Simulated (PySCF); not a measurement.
# FeF₄: ligand-field states, part 2 of 3

PySCF 2.14.0. Atoms count from 0.

## Step 5: Ligand-field states: state-averaged CASSCF (angle to the S4 axis at 60°)

What the job is given:

```
{"job": {"kind": "lf", "basis": {"metal": "x2c-TZVPall", "ligand": "x2c-SVPall"}, "nevpt": true, "reuse": true}, "charge": 0, "metal": "Fe", "open_shell": "d4"}
Fe     0.000000     0.000000     0.000000
F      1.080837     1.080837     0.882500
F     -1.080837    -1.080837     0.882500
F     -1.080837     1.080837    -0.882500
F      1.080837    -1.080837    -0.882500
```

Level: state-averaged CASSCF of the metal d shell, SC-NEVPT2 on the averaged canonical orbitals, state-interaction spin-orbit coupling.

The program printed:

```text
basis functions 104, electrons 62, active (4e, 5o)
start from the orbitals of the previous structure
stage 1: DIIS on the effective Fock matrix, level shift 0.30
cycle   1  E = -1667.1579910166  dE = -1.667e+03  max|g| = 1.590e+00
cycle   2  E = -1668.6515964236  dE = -1.494e+00  max|g| = 4.620e-01
cycle   3  E = -1668.7766170868  dE = -1.250e-01  max|g| = 1.287e-01
cycle   4  E = -1668.8097561764  dE = -3.314e-02  max|g| = 1.002e-01
cycle   5  E = -1668.7689367366  dE =  4.082e-02  max|g| = 1.796e-01
cycle   6  E = -1668.6650761697  dE =  1.039e-01  max|g| = 3.145e-01
cycle   7  E = -1668.2232802424  dE =  4.418e-01  max|g| = 6.702e-01
cycle   8  E = -1667.0551352035  dE =  1.168e+00  max|g| = 1.465e+00
cycle   9  E = -1665.4242133759  dE =  1.631e+00  max|g| = 2.001e+00
cycle  10  E = -1664.0215972596  dE =  1.403e+00  max|g| = 2.342e+00
cycle  11  E = -1662.9153802686  dE =  1.106e+00  max|g| = 2.930e+00
cycle  12  E = -1662.1093185798  dE =  8.061e-01  max|g| = 3.276e+00
cycle  13  E = -1661.4056065712  dE =  7.037e-01  max|g| = 3.305e+00
cycle  14  E = -1661.0613503057  dE =  3.443e-01  max|g| = 3.168e+00
cycle  15  E = -1660.8148572453  dE =  2.465e-01  max|g| = 3.266e+00
stage 2: quasi-Newton rotations from the point of smallest gradient
cycle  17  E = -1668.8291013509  dE = -1.935e-02  max|g| = 2.011e-02
cycle  18  E = -1668.8307337134  dE = -1.632e-03  max|g| = 1.193e-02
cycle  20  E = -1668.8308548248  dE = -1.211e-04  max|g| = 8.071e-03
cycle  21  E = -1668.8309049413  dE = -5.012e-05  max|g| = 1.060e-03
cycle  22  E = -1668.8309069945  dE = -2.053e-06  max|g| = 6.666e-04
cycle  23  E = -1668.8309073456  dE = -3.511e-07  max|g| = 1.321e-04
cycle  24  E = -1668.8309073908  dE = -4.520e-08  max|g| = 4.697e-05
cycle  25  E = -1668.8309073988  dE = -8.007e-09  max|g| = 2.041e-05
cycle  26  E = -1668.8309073995  dE = -6.976e-10  max|g| = 6.966e-06
converged average energy = -1668.8309073995

 mult deg   label        CASSCF/cm-1   NEVPT2/cm-1
   5   1   5B2                 0.0           0.0
   5   2   5E               5857.5        7580.9
   1   1   1A1             20382.0        7642.9
   3   2   3E              16612.2       10660.0
   3   2   3E              20193.7       15286.6
   3   1   3A2             19998.6       16242.8
   1   2   1E              25431.0       18817.0
   3   1   3B2             20485.8       19259.1
   5   1   5B1             13661.4       19945.2
   3   1   3A2             22560.6       20289.0
   3   1   3A1             23235.1       21580.5
   5   1   5A1             15719.3       22386.3
   3   1   3B2             25758.9       22934.8
   1   1   1A2             29249.7       23990.9
   3   1   3A2             27043.6       25400.1
   3   2   3E              26766.8       26807.5
   3   1   3B1             28115.2       27697.9
   3   2   3E              28458.8       28139.6
   1   1   1B2             30283.9       28720.8
   3   2   3E              29659.2       29752.7
   1   1   1A1             32673.8       29790.0
   1   2   1E              32958.7       29969.5
   3   1   3B2             32274.1       30117.4
   1   1   1B1             33618.9       31122.0
   3   2   3E              31823.2       32419.0
   1   1   1A2             37916.6       36164.1
   1   1   1B2             39084.3       36572.0
   3   1   3B1             34141.0       36625.8
   3   1   3A2             34000.7       37217.6
   1   2   1E              38327.3       37241.5
   1   2   1E              40090.8       37906.8
   3   2   3E              36782.6       38129.6
   1   1   1B1             39014.9       38306.7
   3   2   3E              39731.2       38867.9
   1   1   1A1             39448.0       38896.2
   3   1   3B1             36929.3       39199.8
   3   1   3B2             39799.1       39261.8
   3   1   3A1             36877.9       40760.2
   1   1   1B2             43832.0       41630.5
   3   1   3A1             40156.9       41717.8
   1   2   1E              43268.1       43116.3
   3   1   3A2             43350.6       43615.8
   3   1   3B1             46287.1       45059.7
   1   1   1B2             46712.6       45498.5
   3   1   3A1             46198.4       45751.2
   1   2   1E              47117.7       46257.7
   1   1   1A1             45045.2       46691.0
   3   2   3E              43217.1       47131.3
   1   1   1B1             45738.5       47272.3
   1   1   1A1             48432.7       47571.3
   1   1   1B1             50804.2       49617.1
   1   1   1A1             51635.1       50270.7
   1   1   1A2             53761.3       51069.4
   3   1   3B1             60610.8       52830.2
   1   2   1E              56094.5       53074.4
   3   2   3E              60350.3       53188.5
   1   1   1B1             56598.2       54516.2
   3   1   3A2             59955.1       55488.3
   1   1   1B2             58648.3       55650.4
   3   1   3B2             63039.9       56749.5

spin-orbit levels / cm-1
      0.00  x1  5B2 1.00
      0.27  x1  5B2 1.00
     18.52  x2  5B2 1.00
     24.64  x1  5B2 1.00
   7380.63  x1  5E 0.56 1A1 0.38 3E 0.04
   7417.91  x2  5E 1.00
   7502.40  x1  5E 0.99
   7565.26  x2  5E 0.99
   7572.34  x1  1A1 0.56 5E 0.42
   7656.79  x1  5E 0.99
   7672.27  x1  5E 0.99
   7781.65  x2  5E 1.00
  10685.33  x1  3E 0.99
  10731.44  x2  3E 0.99
  10744.09  x1  3E 0.99
  10764.89  x1  3E 0.99
  10811.30  x1  3E 0.94 1A1 0.05
  15285.13  x1  3E 0.99
  15286.79  x2  3E 0.98
  15290.87  x1  3E 0.99
  15340.18  x1  3E 0.99
  15343.62  x1  3E 0.98
  16308.19  x2  3A2 0.99
  16331.47  x1  3A2 0.97
  18591.14  x2  1E 0.75 3B2 0.20 3A2 0.03
  19266.04  x1  3B2 0.95 5B1 0.05
  19430.91  x2  3B2 0.74 1E 0.18 5B1 0.05
  19957.70  x1  5B1 0.99
  19957.74  x1  5B1 0.99
  19984.40  x2  5B1 0.94 3B2 0.05
```

Run time: 6 s. Hardware: 1 thread of Arm Neoverse V1, shared host; peak memory 0.25 GiB.

Warnings kept with the result: strongly covalent, metal-shell active space is small for this complex.

From this job:

```csv
quantity,value
spin-orbit constant ζ,404 cm⁻¹
```

Powder susceptibility:

```csv
T (K),χT (cm³ K/mol),μ(eff)
2,2.080,4.08
20,2.812,4.74
100,2.940,4.85
300,2.954,4.86
```

## Step 6: Ligand-field states: state-averaged CASSCF (angle to the S4 axis at 65°)

What the job is given:

```
{"job": {"kind": "lf", "basis": {"metal": "x2c-TZVPall", "ligand": "x2c-SVPall"}, "nevpt": true, "reuse": true}, "charge": 0, "metal": "Fe", "open_shell": "d4"}
Fe     0.000000     0.000000     0.000000
F      1.131112     1.131112     0.745921
F     -1.131112    -1.131112     0.745921
F     -1.131112     1.131112    -0.745921
F      1.131112    -1.131112    -0.745921
```

With the program's defaults for keys left out, this is: state-averaged CASSCF of the metal d shell, SC-NEVPT2 on the averaged canonical orbitals, state-interaction spin-orbit coupling.

The program printed:

```text
basis functions 104, electrons 62, active (4e, 5o)
start from the orbitals of the previous structure
stage 1: DIIS on the effective Fock matrix, level shift 0.30
cycle   1  E = -1668.3347675193  dE = -1.668e+03  max|g| = 8.790e-01
cycle   2  E = -1668.7710097002  dE = -4.362e-01  max|g| = 2.286e-01
cycle   3  E = -1668.7725364477  dE = -1.527e-03  max|g| = 2.150e-01
cycle   4  E = -1668.7632805985  dE =  9.256e-03  max|g| = 1.148e-01
cycle   5  E = -1668.8037096857  dE = -4.043e-02  max|g| = 1.187e-01
cycle   6  E = -1668.7159423029  dE =  8.777e-02  max|g| = 2.499e-01
cycle   7  E = -1667.9472048800  dE =  7.687e-01  max|g| = 9.708e-01
cycle   8  E = -1666.3256090460  dE =  1.622e+00  max|g| = 1.556e+00
cycle   9  E = -1665.1268635026  dE =  1.199e+00  max|g| = 1.963e+00
cycle  10  E = -1664.0290593182  dE =  1.098e+00  max|g| = 2.354e+00
cycle  11  E = -1662.7737417272  dE =  1.255e+00  max|g| = 3.104e+00
cycle  12  E = -1661.7676583344  dE =  1.006e+00  max|g| = 3.124e+00
cycle  13  E = -1661.0063685644  dE =  7.613e-01  max|g| = 3.265e+00
cycle  14  E = -1660.8026757396  dE =  2.037e-01  max|g| = 3.336e+00
cycle  15  E = -1660.9435754507  dE = -1.409e-01  max|g| = 3.303e+00
stage 2: quasi-Newton rotations from the point of smallest gradient
cycle  17  E = -1668.7937286496  dE = -3.045e-02  max|g| = 1.618e-01
cycle  18  E = -1668.8177741702  dE = -2.405e-02  max|g| = 5.188e-02
cycle  19  E = -1668.8204240615  dE = -2.650e-03  max|g| = 1.923e-02
cycle  20  E = -1668.8206906786  dE = -2.666e-04  max|g| = 5.124e-03
cycle  21  E = -1668.8207184263  dE = -2.775e-05  max|g| = 8.746e-04
cycle  22  E = -1668.8207204124  dE = -1.986e-06  max|g| = 3.411e-04
cycle  23  E = -1668.8207209162  dE = -5.038e-07  max|g| = 1.184e-04
cycle  24  E = -1668.8207209479  dE = -3.173e-08  max|g| = 4.799e-05
cycle  25  E = -1668.8207209521  dE = -4.160e-09  max|g| = 1.159e-05
cycle  26  E = -1668.8207209523  dE = -2.085e-10  max|g| = 2.734e-06
converged average energy = -1668.8207209523

 mult deg   label        CASSCF/cm-1   NEVPT2/cm-1
   5   1   5B2                 0.0           0.0
   1   1   1A1             24340.4       12672.4
   3   2   3E              18720.4       13130.2
   5   2   5E              11641.2       14966.1
   3   2   3E              22930.5       18058.9
   3   1   3B2             21330.9       20509.3
   3   1   3A2             22631.2       21471.4
   1   2   1E              27779.6       21794.2
   3   1   3A1             23661.6       21971.2
   3   1   3A2             25676.5       22708.1
   5   1   5B1             16472.9       23731.5
   3   1   3B2             27848.9       25593.1
   3   1   3A2             29087.1       27865.1
   5   1   5A1             20240.6       28363.6
   1   1   1B2             31060.3       29760.0
   3   1   3B1             30800.4       30005.9
   1   1   1A1             33266.3       30313.7
   3   2   3E              30072.6       31793.6
   1   1   1A2             35786.3       32093.0
   1   2   1E              36255.7       32746.1
   1   1   1B1             35244.6       33168.5
   3   2   3E              31891.2       33711.6
   3   2   3E              33677.6       35005.7
   3   2   3E              35249.7       35655.9
   3   1   3B2             37018.9       36816.5
   1   1   1A2             39143.1       37498.6
   1   1   1B1             40234.3       38322.7
   1   1   1B2             41566.9       39071.4
   1   2   1E              39791.6       40684.0
   3   1   3A2             36935.0       40841.4
   1   2   1E              43497.6       41364.3
   3   1   3B1             37309.0       42260.0
   3   2   3E              43887.3       42948.3
   3   1   3A2             45513.8       43598.7
   1   1   1A1             44155.3       44096.0
   3   1   3B2             44394.4       44982.2
   3   2   3E              41951.6       45068.4
   3   1   3B1             42401.7       45242.1
   3   1   3A1             40786.2       45683.4
   1   1   1B2             46275.6       46316.7
   3   1   3A1             43639.7       46714.2
   1   2   1E              45909.8       47434.6
   1   1   1A1             46242.4       49489.9
   3   1   3B1             50909.6       51073.2
   1   1   1B1             48969.4       51286.0
   3   1   3A1             50093.1       51404.8
   1   2   1E              52415.2       51982.9
   3   2   3E              47245.7       52115.6
   1   1   1A1             52139.3       52256.2
   1   1   1B2             53037.9       52549.4
   1   1   1B1             53674.6       54566.3
   1   1   1A2             56221.7       54834.0
   1   1   1A1             55426.9       55007.0
   1   1   1B2             61107.3       57066.5
   1   2   1E              60200.5       57127.0
   3   2   3E              62814.8       58213.8
   3   1   3B1             66166.3       60427.4
   3   1   3B2             67054.6       61888.6
   1   2   1E              61010.2       61971.8
   3   1   3A2             63881.2       63034.9

spin-orbit levels / cm-1
      0.00  x1  5B2 1.00
      0.12  x1  5B2 1.00
     15.72  x2  5B2 1.00
     20.93  x1  5B2 1.00
  12209.13  x1  1A1 0.66 3E 0.33
  13080.49  x1  3E 0.99
  13102.47  x1  3E 0.99
  13123.98  x2  3E 0.98
  13167.48  x1  3E 0.98
  13587.75  x1  3E 0.64 1A1 0.34
  14784.66  x2  5E 0.99
  14872.05  x1  5E 0.96
  14907.75  x1  5E 0.97
  14974.04  x2  5E 0.97
  15051.08  x1  5E 0.98
  15063.89  x1  5E 0.98
  15156.45  x2  5E 1.00
  18090.61  x2  3E 0.98
  18093.42  x1  3E 0.98
  18104.57  x1  3E 0.99
  18115.51  x1  3E 0.99
  18116.29  x1  3E 0.99
  20450.72  x2  3B2 0.93 1E 0.06
  20541.00  x1  3B2 1.00
  21344.69  x2  3A2 0.77 1E 0.19 3B2 0.03
  21499.01  x1  3A2 1.00
  21984.16  x2  3A1 0.63 1E 0.23 3A2 0.12
  22013.88  x1  3A1 0.99
  22034.40  x2  1E 0.51 3A1 0.35 3A2 0.10
  22749.75  x1  3A2 0.99
```

Run time: 6.1 s. Hardware: 1 thread of Arm Neoverse V1, shared host; peak memory 0.25 GiB.

Warnings kept with the result: strongly covalent, metal-shell active space is small for this complex.

From this job:

```csv
quantity,value
spin-orbit constant ζ,405 cm⁻¹
```

Powder susceptibility:

```csv
T (K),χT (cm³ K/mol),μ(eff)
2,2.127,4.12
20,2.864,4.79
100,2.962,4.87
300,2.972,4.88
```

## Step 7: Ligand-field states: state-averaged CASSCF (angle to the S4 axis at 72°)

What the job is given:

```
{"job": {"kind": "lf", "basis": {"metal": "x2c-TZVPall", "ligand": "x2c-SVPall"}, "nevpt": true, "reuse": true}, "charge": 0, "metal": "Fe", "open_shell": "d4"}
Fe     0.000000     0.000000     0.000000
F      1.186960     1.186960     0.545415
F     -1.186960    -1.186960     0.545415
F     -1.186960     1.186960    -0.545415
F      1.186960    -1.186960    -0.545415
```

Level: state-averaged CASSCF of the metal d shell, SC-NEVPT2 on the averaged canonical orbitals, state-interaction spin-orbit coupling.

The program printed:

```text
basis functions 104, electrons 62, active (4e, 5o)
start from the orbitals of the previous structure
stage 1: DIIS on the effective Fock matrix, level shift 0.30
cycle   1  E = -1667.8570271780  dE = -1.668e+03  max|g| = 1.299e+00
cycle   2  E = -1668.6755100927  dE = -8.185e-01  max|g| = 3.404e-01
cycle   3  E = -1668.7443155370  dE = -6.881e-02  max|g| = 1.218e-01
cycle   4  E = -1668.6025710520  dE =  1.417e-01  max|g| = 5.224e-01
cycle   5  E = -1668.4944706298  dE =  1.081e-01  max|g| = 6.524e-01
cycle   6  E = -1668.2474667808  dE =  2.470e-01  max|g| = 1.003e+00
cycle   7  E = -1667.6678014535  dE =  5.797e-01  max|g| = 1.395e+00
cycle   8  E = -1667.0327016041  dE =  6.351e-01  max|g| = 1.553e+00
cycle   9  E = -1666.3437177432  dE =  6.890e-01  max|g| = 1.571e+00
cycle  10  E = -1665.7657032767  dE =  5.780e-01  max|g| = 1.783e+00
cycle  11  E = -1665.4578843119  dE =  3.078e-01  max|g| = 1.966e+00
cycle  12  E = -1665.4155156292  dE =  4.237e-02  max|g| = 2.021e+00
cycle  13  E = -1665.4368067211  dE = -2.129e-02  max|g| = 2.036e+00
cycle  14  E = -1665.4189551892  dE =  1.785e-02  max|g| = 2.045e+00
cycle  15  E = -1664.6673630490  dE =  7.516e-01  max|g| = 2.488e+00
stage 2: quasi-Newton rotations from the point of smallest gradient
cycle  17  E = -1668.7747795265  dE = -3.046e-02  max|g| = 1.555e-01
cycle  18  E = -1668.7946973041  dE = -1.992e-02  max|g| = 8.537e-02
cycle  19  E = -1668.7990969534  dE = -4.400e-03  max|g| = 2.183e-02
cycle  20  E = -1668.7994151321  dE = -3.182e-04  max|g| = 6.601e-03
cycle  21  E = -1668.7994556706  dE = -4.054e-05  max|g| = 9.854e-04
cycle  22  E = -1668.7994585689  dE = -2.898e-06  max|g| = 3.979e-04
cycle  23  E = -1668.7994592752  dE = -7.062e-07  max|g| = 2.004e-04
cycle  24  E = -1668.7994593458  dE = -7.063e-08  max|g| = 6.982e-05
cycle  25  E = -1668.7994593567  dE = -1.087e-08  max|g| = 2.231e-05
cycle  26  E = -1668.7994593573  dE = -6.730e-10  max|g| = 4.668e-06
converged average energy = -1668.7994593573

 mult deg   label        CASSCF/cm-1   NEVPT2/cm-1
   5   1   5B2                 0.0           0.0
   3   2   3E              21156.1       16348.7
   1   1   1A1             29481.2       20468.8
   3   1   3B2             21762.3       21019.9
   3   1   3A2             23238.3       22045.1
   3   2   3E              26164.7       22191.9
   3   1   3A1             24271.1       22642.8
   5   2   5E              19613.5       25117.2
   1   2   1E              30605.3       25891.0
   3   1   3A2             28138.0       26421.9
   3   1   3B2             29074.9       26737.3
   5   1   5B1             20395.4       28961.5
   1   1   1A1             34223.5       30190.5
   1   1   1B2             31750.5       30602.7
   3   2   3E              29526.3       30836.8
   3   1   3B1             33102.3       32075.4
   1   1   1B1             37071.1       35608.5
   3   1   3A2             35541.1       35848.9
   5   1   5A1             26179.4       36442.5
   1   2   1E              40387.2       36496.1
   1   1   1B1             40809.7       37553.4
   1   1   1A2             40298.2       37904.4
   1   2   1E              38602.9       38740.5
   3   2   3E              36794.3       39253.8
   1   1   1B2             42990.9       39930.9
   3   2   3E              39194.9       41427.7
   1   1   1A2             45190.7       44474.1
   3   1   3A2             47635.6       44808.7
   3   2   3E              42128.0       44919.5
   3   1   3A2             41177.5       45591.2
   1   1   1A1             43472.8       46621.2
   1   1   1A1             47240.9       46881.0
   3   1   3B1             41399.8       48137.3
   3   1   3B2             44325.5       48424.5
   1   2   1E              48444.3       50304.9
   1   2   1E              49671.5       50623.1
   1   1   1B2             49864.0       51150.1
   3   1   3B1             48230.0       51535.5
   3   1   3A1             45643.0       51572.4
   3   2   3E              51094.8       51744.8
   3   2   3E              46951.3       52494.9
   3   1   3B2             51707.6       53677.4
   3   1   3A1             48406.2       54183.6
   3   2   3E              52316.7       56242.4
   1   1   1B1             52755.4       56394.9
   1   2   1E              59304.5       59133.0
   3   1   3A1             55301.9       59241.5
   1   1   1A1             59962.8       60093.4
   3   1   3B1             57795.2       60258.8
   1   1   1A2             59878.7       60264.0
   1   1   1B1             57988.3       61060.1
   1   1   1B2             64403.0       61941.7
   1   1   1B2             61490.5       63524.5
   1   2   1E              66250.5       64212.6
   1   1   1A1             62649.4       65881.8
   1   2   1E              64289.2       67349.9
   3   1   3B2             73056.3       69566.0
   3   2   3E              69843.7       70777.0
   1   1   1B1             74628.8       73099.1
   3   1   3A2             70827.7       73367.3

spin-orbit levels / cm-1
      0.00  x1  5B2 1.00
      0.06  x1  5B2 1.00
     12.86  x2  5B2 1.00
     17.13  x1  5B2 1.00
  16254.43  x1  3E 1.00
  16277.47  x1  3E 1.00
  16366.27  x2  3E 1.00
  16370.87  x1  3E 0.98
  16458.87  x1  3E 1.00
  20476.48  x1  1A1 0.95
  21008.61  x2  3B2 0.99
  21039.56  x1  3B2 1.00
  22022.46  x2  3A2 0.93 3E 0.05
  22062.92  x1  3A2 0.98
  22082.74  x1  3E 0.88 3A1 0.11
  22116.95  x2  3E 0.87 3A2 0.06 3A1 0.04
  22153.03  x1  3E 0.94
  22184.83  x1  3E 0.98
  22205.49  x1  3E 0.99
  22679.38  x2  3A1 0.93 3E 0.05
  22714.03  x1  3A1 0.89 3E 0.11
  24900.07  x2  5E 0.96 3A2 0.03
  25006.33  x1  5E 0.94 3A2 0.03
  25087.27  x1  5E 0.98
  25164.04  x2  5E 0.97
  25231.14  x1  5E 0.97
  25258.76  x1  5E 0.99
  25297.75  x2  5E 0.99
  25910.39  x2  1E 0.96
  26400.80  x1  3A2 0.93 5E 0.04
```

It took 6.2 s on 1 thread of Arm Neoverse V1, shared host; peak memory 0.25 GiB.

Warnings kept with the result: strongly covalent, metal-shell active space is small for this complex.

From this job:

```csv
quantity,value
spin-orbit constant ζ,408 cm⁻¹
```

Powder susceptibility:

```csv
T (K),χT (cm³ K/mol),μ(eff)
2,2.180,4.17
20,2.907,4.82
100,2.976,4.88
300,2.982,4.88
```

(Continued in part 3 of 3.)
